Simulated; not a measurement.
# C2H2NaO−: two torsions

Aim: map the energy of C2H2NaO, SMILES OC=[C-][Na], charge −1 over two coordinates, and find its wells, ridges and stiffness.

The runs use an electronic-structure code; RKS PBE0-D4/def2-SVPD.

## 1. Where the work starts

SMILES `OC=[C-][Na]`, 6 atoms, charge -1, spin multiplicity 1.

Atoms are counted from 1 here; the program's logs count them from 0.

Bond lengths: O1–C2 1.444 Å, O1–H5 0.977 Å, C2–C3 1.335 Å, C2–H6 1.119 Å, C3–Na4 2.323 Å. Angles: C2–O1–H5 106.1°, O1–C2–C3 123.1°, O1–C2–H6 109.3°, C3–C2–H6 127.6°, C2–C3–Na4 131.7°.

Geometry (Å):

```
O    -0.12723    1.32026   -0.90893
C    -0.09347    0.15153   -0.06150
C     0.94388   -0.68715   -0.01725
Na    1.31415   -2.62284    1.21227
H    -0.98832    1.75150   -0.74202
H    -1.04902    0.08669    0.51742
```

This geometry comes from a loose relaxation at PBE in a small basis, which is not shown.

## 2. Relaxing the molecule

Contents of input.yaml:

```yaml
crystal:
  periodic: [false, false, false]
  atoms:
    - { symbol: O, position_ang: [-0.127226, 1.320261, -0.908928] }
    - { symbol: C, position_ang: [-0.093471, 0.15153, -0.061503] }
    - { symbol: C, position_ang: [0.943877, -0.687145, -0.017251] }
    - { symbol: Na, position_ang: [1.314147, -2.622842, 1.212273] }
    - { symbol: H, position_ang: [-0.988318, 1.7515, -0.742019] }
    - { symbol: H, position_ang: [-1.04902, 0.086687, 0.517419] }
total_charge: -1
basis:
  gaussian: { orbitals: def2-SVPD }
hamiltonian:
  xc: pbe0
  dispersion: d4
output:
  forces: true
relax:
  f_tol: 0.003
  max_steps: 120
```

Run with:

```
$ dft run input.yaml --threads 1 --pin off --max-ram 2560MiB --backend cpu --events-out ev --progress --plain --runs-dir out
```

What it wrote (excerpt; [...] marks lines left out):

```text
Warning: RAYON_NUM_THREADS=1 ignored (pool sized by the plan → 1); use --threads N
[...]
Functional definition: PBE0
[...]
846 factors; their error is unknown
[...]
mean field -8554.41663599 eV, -314.3690129808 hartree, gradient 8.3e-6 eV, S^2 0.000000; 0 other end points of the search recorded, 0 dependent functions left out
[...]
reference -8554.41667570 eV, -314.3690144403 hartree; 17, 17 occupied and 80, 80 virtual orbitals, 846 factors
relax step   1: F+E_penalty+E_count = -8554.50724324 eV  Δ(F+E_penalty+E_count) = +0.000e0 eV  max|allowed force component| = 6.021e-1 eV/Å  Δτ_max = 0.0000 Å  (35 SCF iters, accepted)
[...]
relax step   7: F+E_penalty+E_count = -8554.52275611 eV  Δ(F+E_penalty+E_count) = -1.415e-5 eV  max|allowed force component| = 4.002e-3 eV/Å  Δτ_max = 0.0031 Å  (37 SCF iters, accepted)
[...]
relax step   8: F+E_penalty+E_count = -8554.52275768 eV  Δ(F+E_penalty+E_count) = -1.564e-6 eV  max|allowed force component| = 2.499e-4 eV/Å  Δτ_max = 0.0006 Å  (24 SCF iters, accepted)
846 factors; their error is unknown
mean field -8554.43200136 eV, -314.3695776477 hartree, gradient 8.3e-5 eV, S^2 0.000000; 1 other end points of the search recorded, 0 dependent functions left out
[...]
reference -8554.43204073 eV, -314.3695790945 hartree; 17, 17 occupied and 80, 80 virtual orbitals, 846 factors
Total energy: -8554.52279705 eV, -314.3729143277 hartree
Atom 0 at    -0.130219     1.309068    -0.896807 Å, force     0.000248    -0.000129     0.000026 eV/Å
Atom 1 at    -0.095057     0.158165    -0.064228 Å, force    -0.000245     0.000250    -0.000060 eV/Å
Atom 2 at     0.934830    -0.676845    -0.019058 Å, force     0.000144    -0.000243     0.000043 eV/Å
Atom 3 at     1.305749    -2.611460     1.206621 Å, force     0.000053     0.000041    -0.000030 eV/Å
Atom 4 at    -0.978185     1.739511    -0.743212 Å, force    -0.000186    -0.000021     0.000084 eV/Å
Atom 5 at    -1.037128     0.081552     0.516675 Å, force    -0.000016     0.000102    -0.000063 eV/Å
Dipole moment:    -0.515309     0.851425    -0.343525 e Å
```

Wall time 29 s (1 thread of Arm Neoverse V1, shared host); peak memory 0.17 GiB.

Relaxation path:

| step | energy from step 1 (eV) | largest force component (eV/Å) |
| --- | --- | --- |
| 1 | 0.0000 | 0.6021 |
| 2 | -0.0127 | 0.2176 |
| 3 | -0.0151 | 0.0972 |
| 4 | -0.0154 | 0.0432 |
| 5 | -0.0153 | 0.0360 |
| 6 | -0.0155 | 0.0077 |
| 7 | -0.0155 | 0.0040 |
| 8 | -0.0155 | 0.0003 |

Bonds that changed most:

```
  bond  before (Å)  after (Å)  change (Å)
 O1–C2       1.444      1.421      -0.023
 O1–H5       0.977      0.963      -0.014
 C2–H6       1.119      1.109      -0.010
 C2–C3       1.335      1.327      -0.008
C3–Na4       2.323      2.320      -0.003
```

## 3. Setting up the map

First coordinate, dihedral H5–O1–C2–C3: 18 values from −180 to 160 °, periodic. Second coordinate, dihedral O1–C2–C3–Na4: 18 values from −180 to 160 °, periodic.

Nothing else is relaxed (all other coordinates rigid). Energies count from the relaxed molecule at the same level. Points are written as (first, second).

Below, 3 of the grid's runs; all are launched alike.

## 4. Grid point (−40°, 160°)

Contents of input.yaml:

```yaml
crystal:
  periodic: [false, false, false]
  atoms:
    - { symbol: O, position_ang: [-0.130219, 1.309068, -0.896807] }
    - { symbol: C, position_ang: [-0.095057, 0.158165, -0.064228] }
    - { symbol: C, position_ang: [-0.560832, 0.143326, 1.17786] }
    - { symbol: Na, position_ang: [-1.21322, -1.598091, 2.565108] }
    - { symbol: H, position_ang: [-0.978185, 1.739511, -0.743212] }
    - { symbol: H, position_ang: [0.36926, -0.689619, -0.608737] }
total_charge: -1
basis:
  gaussian: { orbitals: def2-SVPD }
hamiltonian:
  xc: pbe0
  dispersion: d4
output:
  forces: true
```

Run with:

```
$ dft run input.yaml --threads 1 --pin off --max-ram 2560MiB --backend cpu --events-out ev --progress --plain --runs-dir out
```

What it wrote (excerpt; [...] marks lines left out):

```text
Warning: RAYON_NUM_THREADS=1 ignored (pool sized by the plan → 1); use --threads N
[...]
Functional definition: PBE0
[...]
846 factors; their error is unknown
[...]
mean field -8554.56635301 eV, -314.3745149800 hartree, gradient 1.8e-5 eV, S^2 0.000000; 0 other end points of the search recorded, 0 dependent functions left out
[...]
reference -8554.56639361 eV, -314.3745164719 hartree; 17, 17 occupied and 80, 80 virtual orbitals, 846 factors
Total energy: -8554.65751823 eV, -314.3778652399 hartree
Atom 0 at    -0.130219     1.309068    -0.896807 Å, force     0.078452    -0.181457    -0.458449 eV/Å
Atom 1 at    -0.095057     0.158165    -0.064228 Å, force     0.080071    -0.179028    -0.000693 eV/Å
Atom 2 at    -0.560832     0.143326     1.177860 Å, force    -0.336231     0.020745     0.093262 eV/Å
Atom 3 at    -1.213220    -1.598091     2.565108 Å, force     0.074583    -0.006883     0.025239 eV/Å
Atom 4 at    -0.978185     1.739511    -0.743212 Å, force     0.096124     0.040813     0.340307 eV/Å
Atom 5 at     0.369260    -0.689619    -0.608737 Å, force     0.007000     0.305811     0.000334 eV/Å
Dipole moment:    -0.168833     0.611640    -0.650769 e Å
```

Wall time 3 s (1 thread of Arm Neoverse V1, shared host); peak memory 0.16 GiB.

Energy on the map's scale: −3.1 kcal/mol.

## 5. The run at (0°, 0°)

Contents of input.yaml:

```yaml
crystal:
  periodic: [false, false, false]
  atoms:
    - { symbol: O, position_ang: [-0.130219, 1.309068, -0.896807] }
    - { symbol: C, position_ang: [-0.095057, 0.158165, -0.064228] }
    - { symbol: C, position_ang: [-1.088737, -0.186397, 0.744367] }
    - { symbol: Na, position_ang: [-3.149362, 0.791979, 1.167693] }
    - { symbol: H, position_ang: [-0.978185, 1.739511, -0.743212] }
    - { symbol: H, position_ang: [0.865627, -0.379576, -0.201118] }
total_charge: -1
basis:
  gaussian: { orbitals: def2-SVPD }
hamiltonian:
  xc: pbe0
  dispersion: d4
output:
  forces: true
```

Run with:

```
$ dft run input.yaml --threads 1 --pin off --max-ram 2560MiB --backend cpu --events-out ev --progress --plain --runs-dir out
```

What it wrote (excerpt; [...] marks lines left out):

```text
Warning: RAYON_NUM_THREADS=1 ignored (pool sized by the plan → 1); use --threads N
[...]
Functional definition: PBE0
[...]
846 factors; their error is unknown
[...]
mean field -8554.76368588 eV, -314.3817668291 hartree, gradient 1.0e-5 eV, S^2 0.000000; 0 other end points of the search recorded, 0 dependent functions left out
[...]
reference -8554.76372481 eV, -314.3817682597 hartree; 17, 17 occupied and 80, 80 virtual orbitals, 846 factors
Total energy: -8554.85843032 eV, -314.3852486229 hartree
Atom 0 at    -0.130219     1.309068    -0.896807 Å, force     1.060821    -0.328353    -0.347761 eV/Å
Atom 1 at    -0.095057     0.158165    -0.064228 Å, force    -0.663257     0.794820    -0.218949 eV/Å
Atom 2 at    -1.088737    -0.186397     0.744367 Å, force     0.241417    -0.610118     0.317251 eV/Å
Atom 3 at    -3.149362     0.791979     1.167693 Å, force    -0.051105     0.032327     0.004525 eV/Å
Atom 4 at    -0.978185     1.739511    -0.743212 Å, force    -0.309540    -0.075654     0.228416 eV/Å
Atom 5 at     0.865627    -0.379576    -0.201118 Å, force    -0.278335     0.186978     0.016517 eV/Å
Dipole moment:     0.358771    -0.243070    -0.019839 e Å
```

Wall time 3.1 s (1 thread of Arm Neoverse V1, shared host); peak memory 0.16 GiB.

Energy on the map's scale: −7.7 kcal/mol.

## 6. The run at (40°, 0°)

Contents of input.yaml:

```yaml
crystal:
  periodic: [false, false, false]
  atoms:
    - { symbol: O, position_ang: [-0.130219, 1.309068, -0.896807] }
    - { symbol: C, position_ang: [-0.095057, 0.158165, -0.064228] }
    - { symbol: C, position_ang: [-1.143255, -0.630914, 0.132198] }
    - { symbol: Na, position_ang: [-3.314128, -0.551451, -0.682418] }
    - { symbol: H, position_ang: [-0.978185, 1.739511, -0.743212] }
    - { symbol: H, position_ang: [0.916869, 0.038397, 0.374497] }
total_charge: -1
basis:
  gaussian: { orbitals: def2-SVPD }
hamiltonian:
  xc: pbe0
  dispersion: d4
output:
  forces: true
```

Run with:

```
$ dft run input.yaml --threads 1 --pin off --max-ram 2560MiB --backend cpu --events-out ev --progress --plain --runs-dir out
```

What it wrote (excerpt; [...] marks lines left out):

```text
Warning: RAYON_NUM_THREADS=1 ignored (pool sized by the plan → 1); use --threads N
[...]
Functional definition: PBE0
[...]
846 factors; their error is unknown
[...]
mean field -8554.63260567 eV, -314.3769497200 hartree, gradient 4.6e-5 eV, S^2 0.000000; 0 other end points of the search recorded, 0 dependent functions left out
[...]
reference -8554.63264544 eV, -314.3769511816 hartree; 17, 17 occupied and 80, 80 virtual orbitals, 846 factors
Total energy: -8554.72716306 eV, -314.3804246400 hartree
Atom 0 at    -0.130219     1.309068    -0.896807 Å, force     0.824493     0.461011     0.218600 eV/Å
Atom 1 at    -0.095057     0.158165    -0.064228 Å, force    -0.651820     0.261864    -0.447698 eV/Å
Atom 2 at    -1.143255    -0.630914     0.132198 Å, force     0.308458    -0.425620     0.566907 eV/Å
Atom 3 at    -3.314128    -0.551451    -0.682418 Å, force    -0.050777     0.046173    -0.036355 eV/Å
Atom 4 at    -0.978185     1.739511    -0.743212 Å, force    -0.230040    -0.246956    -0.139189 eV/Å
Atom 5 at     0.916869     0.038397     0.374497 Å, force    -0.200314    -0.096473    -0.162265 eV/Å
Dipole moment:     0.450701    -0.010469     0.230659 e Å
```

Wall time 3.2 s (1 thread of Arm Neoverse V1, shared host); peak memory 0.16 GiB.

Energy on the map's scale: −4.7 kcal/mol.

## 7. Energy over the grid

164 points were computed, 160 more follow by symmetry. Energies in kcal/mol, from the relaxed molecule at the same level; the table lists every other line.

```csv
"dihedral O1–C2–C3–Na4 (°) ↓, dihedral H5–O1–C2–C3 (°) →",−180,−140,−100,−60,−20,20,60,100,140
140,2.1,3.0,3.4,0.9,−3.6,−3.5,0.8,2.8,2.3
100,7.5,9.0,9.9,7.4,2.3,2.2,6.6,8.6,7.8
60,4.0,4.5,4.7,1.7,−2.8,−1.9,3.2,5.8,5.0
20,0.0,0.5,0.7,−2.0,−6.5,−6.3,−1.6,1.1,0.7
−20,0.0,0.7,1.1,−1.6,−6.3,−6.5,−2.0,0.7,0.5
−60,4.0,5.0,5.8,3.2,−1.9,−2.8,1.7,4.7,4.5
−100,7.5,7.8,8.6,6.6,2.2,2.3,7.4,9.9,9.0
−140,2.1,2.3,2.8,0.8,−3.5,−3.6,0.9,3.4,3.0
−180,0.0,0.5,0.8,−1.5,−5.6,−5.6,−1.5,0.8,0.5
```

The largest force on an atom (eV/Å) at each point:

```
dihedral O1–C2–C3–Na4 (°) ↓, dihedral H5–O1–C2–C3 (°) →  −180  −140  −100   −60   −20    20    60   100   140
                                                    140  0.23  0.31  0.50  0.48  0.63  0.72  0.57  0.44  0.31
                                                    100  0.51  0.53  0.71  0.71  0.77  0.87  0.70  0.64  0.58
                                                     60  1.17  1.00  0.92  1.00  1.15  1.09  0.96  1.00  1.03
                                                     20  1.00  0.85  0.78  0.85  1.12  1.06  0.86  0.80  0.86
                                                    −20  1.00  0.86  0.80  0.86  1.06  1.12  0.85  0.78  0.85
                                                    −60  1.17  1.03  1.00  0.96  1.09  1.15  1.00  0.92  1.00
                                                   −100  0.51  0.58  0.64  0.70  0.87  0.77  0.71  0.71  0.53
                                                   −140  0.23  0.31  0.44  0.57  0.72  0.63  0.48  0.50  0.31
                                                   −180  0.00  0.22  0.43  0.47  0.61  0.61  0.47  0.43  0.22
```

Energy (kcal/mol) at eleven even steps along the easiest path on the interpolated surface, from its minimum near (0°, 0°): −7.7, −7.2, −5.3, −3.5, −1.3, 0.0, 0.4, 0.3, 0.0, −0.3, −0.5.

## 8. What came out

```
                       quantity                                                                      value
                   lowest point                                                    (0°, 0°), −7.7 kcal/mol
         highest computed point                              (−100°, 100°), 17.7 kcal/mol above the lowest
largest force on an atom (eV/Å)  0.00 at (−180°, −180°) to 1.30 at (−180°, −80°); 1.16 at the lowest point
        time for the whole task                                            13 min on 1 thread, shared host
```

In words: The lowest computed point is at (0°, 0°), −7.7 kcal/mol from the relaxed molecule at the same level. There are further wells near (0°, −180°) (1.3 kcal/mol above the lowest at that grid point); (−180°, 0°) (7.2 kcal/mol above the lowest at that grid point); (−180°, −180°) (7.7 kcal/mol above the lowest at that grid point). The highest computed point, (−100°, 100°), lies 17.7 kcal/mol above the lowest. On the interpolated surface the easiest way out of the lowest well to the well at (−180°, 0°) passes a barrier of about 8.1 kcal/mol. Round the minimum the two coordinates are nearly uncoupled.
